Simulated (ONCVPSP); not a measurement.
# Pseudopotential generation for Tc: ONCV, PBE

Aim: build the potential from the settings below, then test how well it stands in for the atom: other configurations, scattering, ghost states and the plane-wave cutoff that it needs.

Method: ONCVPSP 4.0.1.1 (patched build), PBE, scalar-relativistic.

### Step 1. Starting point

The settings as typed:

| Property | Result |
| --- | --- |
| element | technetium (Tc, Z = 43) |
| type | optimised norm-conserving Vanderbilt (ONCV) |
| frozen core | [Ar] 3d10 |
| valence charge | 15 |
| reference configuration | 4s2 4p6 4d6 5s1 |
| partial waves | 4s+5s: rc 1.55 bohr, ncon 3, nbas 8, qcut 9.4 1/bohr, 3 projectors, debl 3.9 Ha; 4p: rc 1.15 bohr, ncon 4, nbas 7, qcut 8.3 1/bohr, 2 projectors, debl 0.8 Ha; 4d: rc 1.90 bohr, ncon 4, nbas 9, qcut 9.6 1/bohr, 2 projectors, debl 0.8 Ha |
| local potential | polynomial inside 1.00 bohr (lpopt 3, dvloc0 4 Ha) |
| core correction | not asked for |

The outer shells as boxes (Hund's rule for the drawing; the calculation is spin-unpolarised):

```
[Ar] core
3d [↑↓][↑↓][↑↓][↑↓][↑↓]
4s [↑↓]
4p [↑↓][↑↓][↑↓]
4d [↑↓][↑ ][↑ ][↑ ][↑ ]
5s [↑ ]
```

The nodes and maxima of the atom's own shells, from an earlier all-electron run, set the scale for the radii.

All-electron outer shells of the reference configuration (PBE, scalar-relativistic, ld1.x):

| shell | level (eV) | outermost node (bohr) | outermost maximum (bohr) |
| --- | --- | --- | --- |
| 3d | -246.58 | – | 0.31 |
| 4s | -70.33 | 0.50 | 0.95 |
| 4p | -42.44 | 0.51 | 1.03 |
| 4d | -4.47 | 0.50 | 1.29 |
| 5s | -4.17 | 1.29 | 2.83 |
| 5p | -0.98 | 1.47 | 4.01 |

### Step 2. Generation

Contents of Tc.dat:

```
# ATOM AND REFERENCE CONFIGURATION
# atsym  z   nc   nv     iexc    psfile
  Tc 43.00    6    4        4      upf
#
#   n    l    f
    1    0    2.00
    2    0    2.00
    2    1    6.00
    3    0    2.00
    3    1    6.00
    3    2   10.00
    4    0    2.00
    4    1    6.00
    4    2    6.00
    5    0    1.00
#
# PSEUDOPOTENTIAL AND OPTIMIZATION
# lmax
    2
#
#   l,   rc,      ep,       ncon, nbas, qcut
    0    1.55    0.00    3    8    9.40
    1    1.15    0.00    4    7    8.30
    2    1.90    0.00    4    9    9.60
#
# LOCAL POTENTIAL
# lloc, lpopt,  rc(5),   dvloc0
    4    3    1.00    4.00
#
# VANDERBILT-KLEINMAN-BYLANDER PROJECTORs
# l, nproj, debl
    0    3    3.90
    1    2    0.80
    2    2    0.80
#
# MODEL CORE CHARGE
# icmod, fcfact, rcfact
    0    0.00    0.00
#
# LOG DERIVATIVE ANALYSIS
# epsh1, epsh2, depsh
   -4.00    5.00    0.02
#
# OUTPUT GRID
# rlmax, drl
    6.00    0.01
#
# TEST CONFIGURATIONS
# ncnf
    4
# nvcnf
#   n    l    f
    4
    4    0    2.00
    4    1    6.00
    4    2    5.00
    5    0    2.00
#
    4
    4    0    2.00
    4    1    6.00
    4    2    5.00
    5    0    1.00
#
    4
    4    0    2.00
    4    1    6.00
    4    2    5.00
    5    0    0.00
#
    4
    4    0    2.00
    4    1    6.00
    4    2    6.00
    5    0    0.00
#
```

Launch:

```sh
$ oncvpsp.x < Tc.dat > Tc.out
```

Output in Tc.out (without the consistency checks and plot data):

```text
ONCVPSP  (Optimized Norm-Conservinng Vanderbilt PSeudopotential)
scalar-relativistic version 4.0.1.1, modified

#   n    l    f        energy (Ha)
    1    0    2.00    -7.6679723E+02
    2    0    2.00    -1.0929410E+02
    2    1    6.00    -9.7802753E+01
    3    0    2.00    -1.8938776E+01
    3    1    6.00    -1.5166253E+01
    3    2   10.00    -9.0616347E+00
    4    0    2.00    -2.5845546E+00
    4    1    6.00    -1.5597485E+00
    4    2    6.00    -1.6439488E-01
    5    0    1.00    -1.5324483E-01

Reference configufation results
  iterations    32
  all-electron total energy (Ha)   -4.28562675D+03

Begin loop to  construct optimized pseudo wave functions
and semi-local pseudopoentials for all angular momenta

   Wellstate for l =  0  n =  7
     eigenvalue =   3.7468
     asymptotic potential =   4.2468
     half-point radius =  3.2914

Calculating optimized projector #   1

 for l=   0

    Fraction of norm inside rc  0.903049
    Optimizing pswf for qcut=   9.41 a_B^-1,  ecut=  44.28 Ha
    Residual kinetic energy error=  5.84D-08 Ha

    Energy error per electron        Cutoff
         Ha          eV             Ha
         0.01000     0.27211       21.65
         0.00100     0.02721       27.66
         0.00010     0.00272       32.54
         0.00001     0.00027       36.78

Calculating optimized projector #   2

 for l=   0

    Fraction of norm inside rc  0.037894
    Optimizing pswf for qcut=   9.41 a_B^-1,  ecut=  44.28 Ha
    Residual kinetic energy error=  1.31D-08 Ha

    Energy error per electron        Cutoff
         Ha          eV             Ha
         0.01000     0.27211       15.70
         0.00100     0.02721       23.38
         0.00010     0.00272       29.50
         0.00001     0.00027       34.33

Calculating optimized projector #   3

 for l=   0

    Fraction of norm inside rc  0.081788
    Optimizing pswf for qcut=   9.41 a_B^-1,  ecut=  44.28 Ha
    Residual kinetic energy error=  2.38D-07 Ha

    Energy error per electron        Cutoff
         Ha          eV             Ha
         0.01000     0.27211       22.09
         0.00100     0.02721       28.99
         0.00010     0.00272       34.29
         0.00001     0.00027       38.67

WARNING wellstate: negative energy specified for n= 5 l=  1
WARNING scattering state with energy  0.25000000
WARNING will be used for the first projector

   Wellstate for l =  1  n =  5
     eigenvalue =   0.2500
     asymptotic potential =   0.7500
     half-point radius =  3.9563

Calculating optimized projector #   1

 for l=   1

    Fraction of norm inside rc  0.516396
    Optimizing pswf for qcut=   8.29 a_B^-1,  ecut=  34.37 Ha
    Residual kinetic energy error=  8.04D-04 Ha

    Energy error per electron        Cutoff
         Ha          eV             Ha
         0.01000     0.27211       24.74
         0.00100     0.02721       33.74
         0.00010     0.00272       90.73
         0.00001     0.00027      111.83

Calculating optimized projector #   2

 for l=   1

    Fraction of norm inside rc  0.059272
    Optimizing pswf for qcut=   8.29 a_B^-1,  ecut=  34.37 Ha
    Residual kinetic energy error=  1.76D-04 Ha

    Energy error per electron        Cutoff
         Ha          eV             Ha
         0.01000     0.27211        9.97
         0.00100     0.02721       27.81
         0.00010     0.00272       40.09
         0.00001     0.00027      139.62

   Wellstate for l =  2  n =  5
     eigenvalue =   0.6356
     asymptotic potential =   1.1356
     half-point radius =  4.2762

Calculating optimized projector #   1

 for l=   2

    Fraction of norm inside rc  0.625987
    Optimizing pswf for qcut=   9.59 a_B^-1,  ecut=  46.01 Ha
    Residual kinetic energy error=  2.77D-09 Ha

    Energy error per electron        Cutoff
         Ha          eV             Ha
         0.01000     0.27211       17.05
         0.00100     0.02721       23.14
         0.00010     0.00272       28.60
         0.00001     0.00027       33.11

Calculating optimized projector #   2

 for l=   2

    Fraction of norm inside rc  0.156245
    Optimizing pswf for qcut=   9.59 a_B^-1,  ecut=  46.01 Ha
    Residual kinetic energy error=  9.15D-10 Ha

    Energy error per electron        Cutoff
         Ha          eV             Ha
         0.01000     0.27211       15.81
         0.00100     0.02721       22.16
         0.00010     0.00272       27.88
         0.00001     0.00027       32.70

Construct Vanderbilt / Kleinmman-Bylander projectors

B matrix Hermiticity error, ll=   0
   1   2    2.2425E-04
   1   3    7.2218E-04
   2   3   -1.4905E-04

  Orthonormal projector coefficients  1.6630E+01  2.4855E+00  2.7551E-01

B matrix Hermiticity error, ll=   1
   1   2    2.0383E-04

  Orthonormal projector coefficients  7.6172E+00  1.6776E+00

B matrix Hermiticity error, ll=   2
   1   2    7.0280E-05

  Orthonormal projector coefficients  1.2912E+00  3.3617E-01

Pseudoatom total energy  -80.440882

Diagnostic tests using Vanderbilt-Kleinman-Bylander pseudopotentials
  1 or more projectors used as specified by nproj input data

   l    rcore       rmatch      e in        delta e   norm test  slope test

   0   1.5535224   1.6006907  -2.5845546   0.0000013   1.0001692   1.0001691
   0   1.5535224   1.6006907  -0.1532448   0.0000045   1.0000542   1.0000428
   0   1.5535224   1.6006907   3.7467552   0.0001384   1.0003684   1.0003684

   1   1.1519098   1.1868843  -1.5597485  -0.0000235   1.0001414   1.0001949
   1   1.1519098   1.1868843   0.2500000   0.0000104   1.0003633   1.0003633

   2   1.9039207   1.9617278  -0.1643949   0.0000018   1.0000656   1.0000800
   2   1.9039207   1.9617278   0.6356051   0.0000070   1.0001803   1.0001803

 Testing for bound ghosts
   n   l    E NL Schr. Eq   E Basis Diag.   E Cutoff

   1   0       -2.584553       -2.584550    145.09
   2   0       -0.153240       -0.044145    145.09

   2   1       -1.559772       -1.557455    166.94

   3   2       -0.164393       -0.161223    122.22

 Testing for highly-localized positive-energy ghosts
       l    <radius>/rc     E Basis Diag.   E Cutoff

       0        0.525860       17.902151    145.09  WARNING - GHOST(+)

Test configuration 0

   n   l     f        eae           eps        diff
   1   0  2.0000 -766.79722596
   2   0  2.0000 -109.29409518
   2   1  6.0000  -97.80275295
   3   0  2.0000  -18.93877596
   3   1  6.0000  -15.16625289
   3   2 10.0000   -9.06163468
   4   0  2.0000   -2.58455461   -2.58455334    1.28D-06
   4   1  6.0000   -1.55974849   -1.55977201   -2.35D-05
   4   2  6.0000   -0.16439488   -0.16439310    1.78D-06
   5   0  1.0000   -0.15324483   -0.15324032    4.51D-06

    Total energies and differences
      AE_ref= -4.28562675D+03  AE_tst= -4.28562675D+03  dif=  0.00D+00
      PS_ref= -8.04408816D+01  PS_tst= -8.04408816D+01  dif=  1.42D-14
      PSP excitation error= -1.42D-14

Test configuration 1

   n   l     f        eae           eps        diff
   1   0  2.0000 -766.91233092
   2   0  2.0000 -109.41704346
   2   1  6.0000  -97.92516606
   3   0  2.0000  -19.05958363
   3   1  6.0000  -15.28708537
   3   2 10.0000   -9.18309683
   4   0  2.0000   -2.69664682   -2.69635461    2.92D-04
   4   1  6.0000   -1.66631993   -1.66624092    7.90D-05
   4   2  5.0000   -0.24482824   -0.24487166   -4.34D-05
   5   0  2.0000   -0.18533585   -0.18531411    2.17D-05

    Total energies and differences
      AE_ref= -4.28562675D+03  AE_tst= -4.28559224D+03  dif=  3.45D-02
      PS_ref= -8.04408816D+01  PS_tst= -8.04064041D+01  dif=  3.45D-02
      PSP excitation error=  3.75D-05

Test configuration 2

   n   l     f        eae           eps        diff
   1   0  2.0000 -767.19161285
   2   0  2.0000 -109.69318972
   2   1  6.0000  -98.20150579
   3   0  2.0000  -19.33634392
   3   1  6.0000  -15.56382946
   3   2 10.0000   -9.45961730
   4   0  2.0000   -2.97466468   -2.97449428    1.70D-04
   4   1  6.0000   -1.94488147   -1.94484156    3.99D-05
   4   2  5.0000   -0.51802035   -0.51803931   -1.90D-05
   5   0  1.0000   -0.41872512   -0.41870109    2.40D-05

    Total energies and differences
      AE_ref= -4.28562675D+03  AE_tst= -4.28529260D+03  dif=  3.34D-01
      PS_ref= -8.04408816D+01  PS_tst= -8.01067396D+01  dif=  3.34D-01
      PSP excitation error=  9.89D-06

Test configuration 3

   n   l     f        eae           eps        diff
   1   0  2.0000 -767.51429117
   2   0  2.0000 -110.01148598
   2   1  6.0000  -98.52007374
   3   0  2.0000  -19.65507038
   3   1  6.0000  -15.88252776
   3   2 10.0000   -9.77804144
   4   0  2.0000   -3.29325710   -3.29327560   -1.85D-05
   4   1  6.0000   -2.26334951   -2.26337569   -2.62D-05
   4   2  5.0000   -0.82690781   -0.82690311    4.70D-06

    Total energies and differences
      AE_ref= -4.28562675D+03  AE_tst= -4.28474682D+03  dif=  8.80D-01
      PS_ref= -8.04408816D+01  PS_tst= -7.95608880D+01  dif=  8.80D-01
      PSP excitation error= -5.65D-05

Test configuration 4

   n   l     f        eae           eps        diff
   1   0  2.0000 -767.05776422
   2   0  2.0000 -109.55063509
   2   1  6.0000  -98.05953787
   3   0  2.0000  -19.19643949
   3   1  6.0000  -15.42389982
   3   2 10.0000   -9.31896613
   4   0  2.0000   -2.84529797   -2.84546291   -1.65D-04
   4   1  6.0000   -1.82180285   -1.82189730   -9.45D-05
   4   2  6.0000   -0.42221050   -0.42219870    1.18D-05

    Total energies and differences
      AE_ref= -4.28562675D+03  AE_tst= -4.28536566D+03  dif=  2.61D-01
      PS_ref= -8.04408816D+01  PS_tst= -8.01797291D+01  dif=  2.61D-01
      PSP excitation error= -5.52D-05
```

It took 6.2 s on 1 thread of Neoverse-N1, shared host.

The projector energies used in the p channel were -1.560, 0.250 Ha; the program set a typed value aside.

All-electron and pseudo partial waves u(r) = r·R(r), from the program's wave files:

| r (bohr) | 4d AE | 4d PS | 4s AE | 4s PS |
| --- | --- | --- | --- | --- |
| 0.095 | -0.1296 | 0.0022 | 0.3913 | 0.0310 |
| 0.190 | -0.3266 | 0.0170 | -0.1191 | 0.0858 |
| 0.285 | -0.3574 | 0.0535 | -0.5905 | 0.1805 |
| 0.380 | -0.2435 | 0.1160 | -0.5005 | 0.3188 |
| 0.475 | -0.0608 | 0.2020 | -0.1022 | 0.4904 |
| 0.570 | 0.1355 | 0.3044 | 0.3473 | 0.6747 |
| 0.665 | 0.3152 | 0.4128 | 0.7154 | 0.8465 |
| 0.760 | 0.4653 | 0.5168 | 0.9621 | 0.9832 |
| 0.855 | 0.5825 | 0.6075 | 1.0932 | 1.0695 |
| 0.950 | 0.6678 | 0.6794 | 1.1309 | 1.1003 |
| 1.045 | 0.7250 | 0.7305 | 1.1022 | 1.0798 |
| 1.140 | 0.7588 | 0.7617 | 1.0310 | 1.0190 |
| 1.235 | 0.7741 | 0.7758 | 0.9365 | 0.9316 |
| 1.330 | 0.7754 | 0.7763 | 0.8322 | 0.8309 |
| 1.425 | 0.7661 | 0.7665 | 0.7273 | 0.7271 |
| 1.520 | 0.7493 | 0.7494 | 0.6275 | 0.6274 |
| 1.615 | 0.7273 | 0.7273 | 0.5360 | 0.5359 |
| 1.710 | 0.7018 | 0.7018 | 0.4540 | 0.4539 |
| 1.805 | 0.6742 | 0.6741 | 0.3821 | 0.3820 |
| 1.900 | 0.6454 | 0.6454 | 0.3198 | 0.3198 |
| 1.995 | 0.6162 | 0.6162 | 0.2665 | 0.2665 |
| 2.090 | 0.5871 | 0.5871 | 0.2213 | 0.2213 |
| 2.185 | 0.5585 | 0.5584 | 0.1832 | 0.1831 |
| 2.280 | 0.5306 | 0.5305 | 0.1512 | 0.1512 |
| 2.375 | 0.5036 | 0.5035 | 0.1246 | 0.1245 |
| 2.470 | 0.4776 | 0.4775 | 0.1024 | 0.1024 |

### Step 3. Transferability, from the output's test configurations

Energies count from the reference configuration 4s2 4p6 4d6 5s1; the error is all-electron less pseudo.

```tsv
valence configuration	charge	ΔE all-electron (eV)	error AE − PS (meV)
4s2 4p6 4d5 5s2	0	0.939	+1.0
4s2 4p6 4d5 5s1	+1	9.093	+0.3
4s2 4p6 4d5 5s0	+2	23.944	-1.5
4s2 4p6 4d6 5s0	+1	7.105	-1.5
```

### Step 4. Logarithmic derivatives

Taken from the files of the generation run. The phase is arctan(r·R′/R) of the radial function R, unwrapped, with energies in Ha. A pole is an energy at which the radial function vanishes at the test radius. The pseudo phase is shifted by a multiple of π to meet the all-electron one at the reference energy. Levels narrower than the energy grid can be missing from the poles. The last column is the largest difference on the grid between −0.5 and +0.5 Ha.

```tsv
channel	radius (bohr)	reference (Ha)	poles AE	poles PS	window around the reference with phases within 0.05 rad (Ha)	largest difference near zero (rad)
s	1.57	-0.15	-1.81	-1.81	the whole range	0.000
p	1.17	-1.56	3.11	3.10	the whole range	0.000
d	1.93	-0.16	0.64	0.64	the whole range	0.000
```

Phases (rad) along the scan:

| E (Ha) | s AE | s PS | d AE | d PS |
| --- | --- | --- | --- | --- |
| -3.98 | 0.841 | 0.842 | 1.337 | 1.337 |
| -3.50 | 0.242 | 0.242 | 1.315 | 1.315 |
| -3.02 | -0.849 | -0.849 | 1.286 | 1.286 |
| -2.54 | -1.327 | -1.327 | 1.246 | 1.246 |
| -2.06 | -1.512 | -1.512 | 1.185 | 1.185 |
| -1.58 | -1.615 | -1.615 | 1.076 | 1.076 |
| -1.10 | -1.688 | -1.688 | 0.822 | 0.822 |
| -0.62 | -1.753 | -1.753 | -0.041 | -0.041 |
| -0.14 | -1.819 | -1.819 | -1.123 | -1.123 |
| 0.34 | -1.899 | -1.899 | -1.464 | -1.464 |
| 0.82 | -2.008 | -2.008 | -1.621 | -1.621 |
| 1.30 | -2.179 | -2.179 | -1.741 | -1.741 |
| 1.78 | -2.485 | -2.485 | -1.886 | -1.886 |
| 2.26 | -3.033 | -3.033 | -2.151 | -2.151 |
| 2.74 | -3.662 | -3.662 | -2.872 | -2.875 |
| 3.22 | -4.057 | -4.057 | -3.899 | -3.902 |
| 3.70 | -4.268 | -4.268 | -4.301 | -4.302 |
| 4.18 | -4.391 | -4.391 | -4.462 | -4.463 |
| 4.66 | -4.470 | -4.470 | -4.549 | -4.550 |

### Step 5. Convergence and ghost test

Read off the output, the cutoffs (Ha) at which the residual kinetic energy of the hardest occupied pseudo-wave falls to 1 and 0.1 mHa per electron: 34 Ha and 91 Ha.

The program's own ghost test: no bound ghost flagged; GHOST(+) flagged for s at 487.1 eV.

Cutoff (Ha) at which the first wave of each channel reaches a given error (Ha per electron):

| error | s | p | d |
| --- | --- | --- | --- |
| 1.0e-02 | 21.6 | 24.7 | 17.1 |
| 3.2e-03 | 24.7 | 29.3 | 20.1 |
| 1.0e-03 | 27.7 | 33.7 | 23.1 |
| 3.2e-04 | 30.3 | 52.2 | 25.9 |
| 1.0e-04 | 32.5 | 90.7 | 28.6 |
| 3.2e-05 | 34.7 | 103.1 | 31.0 |
| 1.0e-05 | 36.8 | 111.8 | 33.1 |

### Step 6. Results

```
                                                quantity                          value
  cutoffs for 1 and 0.1 mHa per electron, occupied waves                34 Ha and 91 Ha
                                            bound ghosts                     none found
                                          GHOST(+) flags                    s at 487 eV
                            largest test error (AE − PS)  -1.5 meV, for 4s2 4p6 4d5 5s0
largest phase difference near zero energy, channels read                      0.000 rad
                 projector energies reset by the program            p: -1.560, 0.250 Ha
```

**Reading.** By total energies transferability is very good: the largest error is 1.5 meV on 23.9 eV, for 4s2 4p6 4d5 5s0. It counts as of middling hardness, with 34 Ha needed at the looser tolerance. The tighter tolerance needs 91 Ha, and converged work needs a cutoff nearer that. At the looser tolerance the 4p wave is the slowest; 4s needs 28 Ha. No bound ghost shows below the valence levels. Near zero energy the phases of the channels with partial waves agree within 0.001 rad. The program also flags highly localised states, GHOST(+) (s).
